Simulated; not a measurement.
# ThSb2 (UAs2 type): from the first guess to the electronic structure, part 3 of 3

Task: find the zero-pressure cell of ThSb2 (UAs2 type) and describe its electrons.

DFT PBE, scalar-relativistic, plane waves, PAW.

## 10. Bands and density of states at the final cell

Input file input.yaml:

```yaml
crystal:
  lattice:
    - [4.423158482, 0.0, 0.0]
    - [0.0, 4.423158482, 0.0]
    - [0.0, 0.0, 9.1497530975]
  atoms:
    - { symbol: Th, position: [0.5, 0.0, 0.2769686882] }
    - { symbol: Th, position: [0.0, 0.5, 0.7230313118] }
    - { symbol: Sb, position: [0.5, 0.0, 0.6355334246] }
    - { symbol: Sb, position: [0.0, 0.5, 0.3644665754] }
    - { symbol: Sb, position: [0.0, 0.0, 0.0] }
    - { symbol: Sb, position: [0.5, 0.5, 0.0] }
basis:
  ecutwfc: 420
  ecutrho_ratio: 4
kpoints:
  mp_grid: { grid: [6, 6, 4] }
  band_path:
    path:
      - [[0.0, 0.0, 0.0], [0.0, 0.5, 0.0], [0.5, 0.5, 0.0], [0.0, 0.0, 0.0], [0.0, 0.0, 0.5], [0.0, 0.5, 0.5], [0.5, 0.5, 0.5], [0.0, 0.0, 0.5]]
      - [[0.0, 0.5, 0.0], [0.0, 0.5, 0.5]]
      - [[0.5, 0.5, 0.0], [0.5, 0.5, 0.5]]
    npoints: 14
hamiltonian:
  xc: pbe
scf:
  occupations: { method: gaussian, width: 0.05 }
  n_extra_bands: 24
output:
  forces: true
  stress: true
  eigenvalues: true
  populations: true
  hubbard: { sites: [{ species: Th, l: f }] }
  dos: { projected: true, de: 0.02, nscf_kmesh: { grid: [9, 9, 6] } }
  bader: true
  write_density: true
  write_potential: true
  elf: true
  volumetric_format: npy
```

Launch:

```
dft run input.yaml --threads 4 --pin off --max-ram 8192MiB --backend cpu --events-out ev --progress --plain --runs-dir out
```

The log of the run:

```text
Warning: RAYON_NUM_THREADS=4 ignored (pool sized by the plan → 4); use --threads N
Th: projections on atomic orbitals take those of the free atom [Xe 4f14 5d10] 5f0 6s2 6p6 6d2 7s2, of charge +0.00 (hamiltonian.pseudopotentials.projection_atoms); the dataset's partial waves leave at most 9.8e-5 of an orbital's norm unspanned inside its sphere
scf.n_extra_bands = 24 over 42 filled bands (N_el = 84.0): the run solves 66 bands
Engine: dft, aarch64-unknown-linux-gnu
Pseudopotentials: kind: paw
Pseudopotential: Th, paw, valence charge 12, recommended cutoff 420 eV (normal), Th.paw
Pseudopotential: Sb, paw, valence charge 15, recommended cutoff 420 eV (normal), Sb.paw
Functional definition: PBE
  parameter kappa = 0.804
  parameter beta = 0.06672455060314922
  exchange = pbe_x(kappa = kappa, mu = beta*pi^2/3)
  correlation = pbe_c(beta = beta)
Crystal: 6 atoms, lattice volume = 179.009 Å³
Basis set: ecut = 420 eV, 3527 PW (Γ), exchange–correlation on 60×60×128 points (8 copies of the dense FFT grid, shifted against one another)
Bands: 66, of which v1, the nominal top of the filled ones, is band 42 counted from 1 (41 counted from 0)
Symmetry: 16 space group operations
Space group: P4/nmm (ITA 129), of the structure as read, at distance tolerance 5.6e-5 Å
k-points: 30 of 144
Non-local potential: Th, projectors of the file, l = 0: 3, l = 1: 2, l = 2: 2, l = 3: 3
Non-local potential: Sb, projectors of the file, l = 0: 2, l = 1: 2, l = 2: 2, l = 3: 2
PAW form: soft (Blöchl's): semilocal exchange-correlation on the pseudo side does not see the compensation charge
PAW one-centre angular grid: Th, 590 points (default); XC on 64 Gauss nodes
PAW one-centre angular grid: Sb, 590 points (default); XC on 64 Gauss nodes
Initial density: superposition of atomic densities (neutral atoms: chi_scale 0, normalization atom), corrected by the library's trained network
Initial wavefunctions: pseudopotential atomic-orbital guess
Functional: x = pbe(κ = 0.804, μ = 0.2195149727645171), c = pbe(β = 0.06672455060314922)
SCF iter   1: F=—  HF=-52409.895654 eV  |F-HF|=—  |Δ(HF+E_count)|=         —  Δρ=5.65e-3  dr2=6.36e-2  ethr=1.77e-3  ⟨swp⟩=6.0  Hψ=7949  notcnv=0  defer=4
preconditioner: auto → Kerker (q_TF=auto, 2.405 Å⁻¹)  [metal: Δε(μ)=0.037 eV  Ē_g=6.647 eV  σ=0.050 eV  W_gap=0.38  n_scr=38 (ndim 8)  ℏωp=14.7 eV  f_vac=0.000  D(μ)=3.22/eV (n_scr^D=16)]
SCF iter   2: F=—  HF=-52409.901088 eV  |F-HF|=—  |Δ(HF+E_count)|=   5.43e-3  Δρ=3.33e-3  dr2=2.22e-2  ethr=7.57e-5  ⟨swp⟩=1.1  Hψ=2285  notcnv=0  defer=128
preconditioner: auto → Resta (q_TF=auto, 2.405 Å⁻¹)  ε∞=5.9  [insulator: Δε(μ)=0.049 eV  Ē_g=6.637 eV  σ=0.050 eV  W_gap=0.51  n_scr=38 (ndim 8)  ℏωp=14.7 eV  f_vac=0.000  D(μ)=3.58/eV (n_scr^D=16)  ε∞_Penn≈5.9]
SCF iter   3: F=—  HF=-52409.907003 eV  |F-HF|=—  |Δ(HF+E_count)|=   5.92e-3  Δρ=7.00e-4  dr2=9.90e-4  ethr=2.64e-5  ⟨swp⟩=2.0  Hψ=1847  notcnv=0  defer=128
SCF iter   4: F=—  HF=-52409.906774 eV  |F-HF|=—  |Δ(HF+E_count)|=   2.29e-4  Δρ=2.79e-4  dr2=1.22e-4  ethr=1.18e-6  ⟨swp⟩=2.0  Hψ=2635  notcnv=0  defer=128
SCF iter   5: F=—  HF=-52409.906793 eV  |F-HF|=—  |Δ(HF+E_count)|=   1.91e-5  Δρ=6.96e-5  dr2=1.35e-5  ethr=1.45e-7  ⟨swp⟩=2.0  Hψ=2633  notcnv=0  defer=128
SCF iter   6: F=—  HF=-52409.906761 eV  |F-HF|=—  |Δ(HF+E_count)|=   3.19e-5  Δρ=2.54e-5  dr2=1.81e-6  ethr=1.61e-8  ⟨swp⟩=2.0  Hψ=1770  notcnv=0  defer=128
SCF iter   7: F=-52409.906761 eV  HF=-52409.906761 eV  |F-HF|=2.80e-9  |Δ(HF+E_count)|=   1.83e-7  Δρ=4.12e-6  dr2=4.51e-8  ethr=1.19e-10  ⟨swp⟩=12.2  Hψ=15373  notcnv=0
SCF 1 converged in 7 iterations: F = -52409.906761 eV  dr2 = 4.51e-8
NSCF: frozen V_eff on 129 k-points
NSCF: frozen V_eff on 60 k-points
SCF converged after 7 iterations
Free energy (F): -52409.906761 eV
Harris-Foulkes:  -52409.906761 eV  (|F-HF|=2.80e-9)
Internal energy: -52409.901835 eV  (E = F + TS)
E sigma→0 (E₀):  -52409.904298 eV
Entropy (-TS):   -0.004926 eV (-0.821 meV/atom)
Fermi energy:    12.155320 eV
--- Per-component energies (eV) ---
  E_band       = -595.162227
  E_kinetic    = 1279.455610
  E_local      = -6991.128190  (includes V_loc(G=0)·N_el)
  E_nonlocal   = 1769.879302
  E_hartree    = 3083.384758
  E_xc         = -1331.644885
  E_vxc        = -740.702883  (∫ρ·V_xc dr)
  E_paw        = -42403.660406  (= ΣΔE_a)
  E_vpaw       = -2079.442688  (= ΣTr[D̂ρ^β])
  E_aug_tail   = -0.000007  (compensation charges beyond the density's cutoff)
  E_ewald      = -7816.188016
  E_smearing   = -0.004926  (= −TS)
  E_closure    = -0.000000  (closes the sum)
  Σ components = -52409.906761   (vs F -52409.906761, Δ=0.00e0)
--- Forces (eV/Å), atoms counted from 1 ---
  atom   1  Th     0.00000000     0.00000000    -0.00608462
  atom   2  Th     0.00000000     0.00000000     0.00608462
  atom   3  Sb     0.00000000     0.00000000    -0.00295927
  atom   4  Sb     0.00000000     0.00000000     0.00295927
  atom   5  Sb     0.00000000     0.00000000     0.00000000
  atom   6  Sb     0.00000000     0.00000000     0.00000000
  max |Σ_I F_I| component: 8.67e-19 eV/Å
--- Stress (GPa, compression-positive) ---
       -0.021250       0.000000       0.000000
        0.000000      -0.021250       0.000000
        0.000000       0.000000       0.042359
  P = ⅓ Tr σ = -0.0000 GPa (-0.000 kbar)
--- Band table (eV; the first three rows and the last of 30) ---
  k-point 0: bands = ["-27.5101", "-27.5090", "-16.8371", "-16.7699", "-16.6750", "-16.6381", "-16.6381", "-16.6191", "-16.6064", "-16.5939", "-16.5939", "-16.5344", "-15.7826", "-15.7779", "-15.7602", "-15.7602", "-15.7582", "-15.7535", "-15.7535", "-15.7526", "-15.7296", "-15.7262", "-5.6397", "-5.4666", "-5.3787", "-5.3787", "-5.3554", "-5.3554", "0.8037", "3.1476", "3.5345", "5.7319", "8.4993", "8.8582", "8.8582", "9.4474", "10.5140", "11.0279", "11.0279", "11.9645", "12.1022", "12.1022", "12.7879", "13.6188", "13.6456", "13.6456", "13.8924", "13.9644", "14.0034", "14.0034", "14.0878", "14.3003", "14.3226", "14.3775", "14.5537", "14.5890", "14.5890", "14.9006", "14.9006", "15.2301", "15.5838", "15.5838", "15.8729", "16.5044", "16.5614", "16.5614"]
  k-point 1: bands = ["-27.5100", "-27.5091", "-16.8371", "-16.7699", "-16.6750", "-16.6381", "-16.6381", "-16.6191", "-16.6064", "-16.5939", "-16.5939", "-16.5344", "-15.7826", "-15.7779", "-15.7602", "-15.7602", "-15.7582", "-15.7535", "-15.7535", "-15.7526", "-15.7296", "-15.7262", "-5.6160", "-5.4927", "-5.3759", "-5.3759", "-5.3581", "-5.3581", "0.8643", "2.8975", "3.6926", "5.7323", "8.5186", "8.8654", "8.8654", "9.7426", "10.4595", "10.9780", "10.9780", "12.1500", "12.1500", "12.1713", "12.3155", "13.3906", "13.5644", "13.6799", "13.6799", "13.9563", "13.9563", "14.0879", "14.2737", "14.2861", "14.3736", "14.4109", "14.5332", "14.5630", "14.5630", "15.0651", "15.0651", "15.2692", "15.5750", "15.5750", "15.9629", "16.3801", "16.5499", "16.5499"]
  k-point 2: bands = ["-27.5099", "-27.5092", "-16.8370", "-16.7699", "-16.6750", "-16.6381", "-16.6381", "-16.6191", "-16.6064", "-16.5939", "-16.5939", "-16.5344", "-15.7826", "-15.7779", "-15.7602", "-15.7602", "-15.7582", "-15.7535", "-15.7535", "-15.7526", "-15.7296", "-15.7262", "-5.5666", "-5.5446", "-5.3718", "-5.3718", "-5.3623", "-5.3623", "0.9317", "2.7100", "3.7822", "5.7328", "8.5159", "8.8728", "8.8728", "10.3019", "10.4116", "10.9313", "10.9313", "11.4664", "12.1962", "12.1962", "12.4690", "13.0786", "13.7063", "13.7063", "13.7542", "13.9142", "13.9142", "14.0880", "14.2764", "14.3302", "14.4107", "14.4574", "14.4952", "14.5471", "14.5471", "15.2995", "15.2995", "15.5066", "15.5304", "15.5304", "15.7560", "16.2463", "16.4997", "16.4997"]
  k-point 29: bands = ["-27.5001", "-27.5001", "-16.7492", "-16.7492", "-16.7173", "-16.7173", "-16.6434", "-16.6434", "-16.5896", "-16.5896", "-16.5509", "-16.5509", "-15.7789", "-15.7789", "-15.7622", "-15.7622", "-15.7543", "-15.7543", "-15.7537", "-15.7537", "-15.7222", "-15.7222", "-5.5781", "-5.5781", "-5.5667", "-5.5667", "-5.4604", "-5.4604", "3.2541", "3.2541", "3.6567", "3.6567", "7.0140", "7.0140", "9.3777", "9.3777", "10.2110", "10.2110", "11.1615", "11.1615", "11.6108", "11.6108", "13.8016", "13.8016", "13.8501", "13.8501", "14.1343", "14.1343", "14.2376", "14.2376", "14.3109", "14.3109", "14.3757", "14.3757", "14.4731", "14.4731", "15.5333", "15.5333", "15.7121", "15.7121", "15.7361", "15.7361", "16.0130", "16.0130", "17.7100", "17.7100"]
--- Löwdin populations: 6 sites ---
  site symbol       q [e]
     0     Th     11.9359
     1     Th     11.9359
     2     Sb     15.0814
     3     Sb     15.0814
     4     Sb     14.9006
     5     Sb     14.9006
  spilling = 0.001954 (of n_electrons = 84.000000)
--- Bader charges: 6 sites ---
  site symbol  charge [e]  shift [e]
     0     Th      1.6089     0.0000
     1     Th      1.6089     0.0000
     2     Sb     -1.1035     0.0000
     3     Sb     -1.1035     0.0000
     4     Sb     -0.5054     0.0000
     5     Sb     -0.5054     0.0000
  estimated error of the sums over rays = 6.8e-4 e
--- Occupation matrices: 2 shells (Löwdin-built; ε = 2.00e-2, provisional) ---
  Th0 f_5F: site group C4v (4mm)
  Th0 f_5F -      Tr n = 0.2911  λ = 0.026 0.026 0.034 0.038 0.042 0.063 0.063  [5× z3 0.20 E(0.40) | 2× xz2 0.31 E(1.00)]
  Th1 f_5F: site group C4v (4mm)
  Th1 f_5F -      Tr n = 0.2911  λ = 0.026 0.026 0.034 0.038 0.042 0.063 0.063  [5× z3 0.20 E(0.40) | 2× xz2 0.31 E(1.00)]
  Tr n, λ and their labels are of the run-group-symmetrised matrices; stabiliser: 32 of 32 elements of G0×{1,Θ} (closed), max defect 2.0e-16 at τ = 4.2e-3
```

Run time: 34 s. Hardware: 4 threads of Arm Neoverse V1, shared host; peak memory 1.1 GiB.

This gives: volume 29.835 Å³/atom, pressure 0.00 GPa, a metal on this mesh.

From the band file, the three levels under and over the Fermi level at the path's corners (eV, zero at the Fermi level):

```tsv
point	filled	empty
Γ	-0.19 -0.05 -0.05	0.63 1.46 1.49
X	-0.76 -0.54 -0.54	1.65 1.65 1.90
M	-1.80 -0.55 -0.55	1.56 1.56 2.03
Z	-1.22 -1.22 -0.69	0.04 0.04 0.31
R	-1.22 -0.96 -0.96	0.20 0.20 1.61
A	-0.99 -0.55 -0.55	1.65 1.65 1.70
```

Bands that cross the Fermi level on the path (counted from 0), with the number of crossings: 39: 2, 40: 3, 41: 9, 42: 7, 43: 3.

States per cell in windows of 1 eV (zero at the Fermi level), total and by projection:

```tsv
from	to	total	Th 5f	Sb 5p	Th 6d
-7	-6	0.14	0.00	0.01	0.01
-6	-5	0.02	0.00	0.02	0.00
-5	-4	1.19	0.02	0.89	0.15
-4	-3	3.09	0.05	2.06	0.49
-3	-2	4.93	0.10	3.12	1.29
-2	-1	6.34	0.32	3.71	1.99
-1	0	4.30	0.58	2.60	0.86
0	1	2.18	0.61	0.96	0.44
1	2	10.75	7.48	0.61	1.98
2	3	18.63	14.89	0.70	2.34
3	4	9.64	2.69	1.81	3.98
```

Below -7 eV the file holds 6.7 more states, down to its end at -10 eV.

Density in a lattice plane of the grid's cell (edges 4.42 and 9.15 Å, at 0.000 of the third edge), which holds Th and Sb.

Ten even steps from '0' (0.04 e/Å³) to '9' (23.14 e/Å³):
```
310000000001
000000000000
000000000000
000000000000
000000000000
000000100000
000004840000
000002520000
000000000000
000000000000
000000000000
000000000000
000000000000
000000000000
000000000000
000000000000
000000000000
000000000000
310000000001
940000000004
```
Columns run along the first of these edges and rows up along the second, over one cell in 12 and 20 even steps from the bottom left corner. Atoms in the plane (fractional): Th at (0.50, 0.28), Sb at (0.50, 0.64), Sb at (0.00, 0.00).

ELF in the same plane.

Values, 12 rows by 6 columns:
```
0.29 0.41 0.21 0.04 0.21 0.41
0.62 0.38 0.15 0.18 0.15 0.38
0.18 0.39 0.52 0.39 0.52 0.39
0.21 0.64 0.29 0.00 0.29 0.64
0.12 0.53 0.34 0.05 0.34 0.53
0.05 0.18 0.60 0.60 0.60 0.18
0.12 0.07 0.16 0.48 0.16 0.07
0.21 0.11 0.77 0.48 0.77 0.11
0.18 0.13 0.82 0.04 0.82 0.13
0.62 0.36 0.46 0.63 0.46 0.36
0.29 0.45 0.34 0.09 0.34 0.45
0.00 0.26 0.36 0.11 0.36 0.26
```
Columns run along the first of these edges and rows up along the second, over one cell in 6 and 12 even steps from the bottom left corner. Atoms in the plane (fractional): Th at (0.50, 0.28), Sb at (0.50, 0.64), Sb at (0.00, 0.00).

Both are smooth fields of the valence electrons: close to the nuclei they are not physical.

The highest ELF values outside the cores: 0.69 beside Sb, off the lines to its neighbours, 1.4 Å from Sb; 0.63 on the Sb–Th line, 1.4 Å from Sb.

## 11. Outcome

This closing draws on all 3 parts. Changes of volume or cell count from the first structure of part 1.

```
                     quantity                                                                      value
                  space group                                                           P4/nmm (No. 129)
            conventional cell  a = 4.423 Å, b = 4.423 Å, c = 9.150 Å, α = 90.00°, β = 90.00°, γ = 90.00°
                       volume                                                             29.835 Å³/atom
                     pressure                                                                   0.00 GPa
                          gap                                                               none (metal)
    states at the Fermi level      about 2.6 (mean within 0.5 eV; 2 at the level itself) per eV per cell
                Bader charges                                                Th +1.61; Sb -1.10, -0.51 e
highest ELF outside the cores                                                  0.69, about 1.4 Å from Sb
```

In words: From the first run shown, the volume went from 31.28 to 29.83 Å³/atom (-4.6 %) in 7 runs, where the pressure is zero within 0.01 GPa. Relaxing shape and atoms at fixed volume gained 684 meV/atom in step 3. It comes out metallic; the largest share of the states at the Fermi level is Sb 5p (57 % of the projected weight). The Bader partition leaves Th most positive, at +1.61 e. Spin–orbit coupling is left out, though the cell holds Th; in elements this heavy it can shift levels and gaps by tenths of an eV.
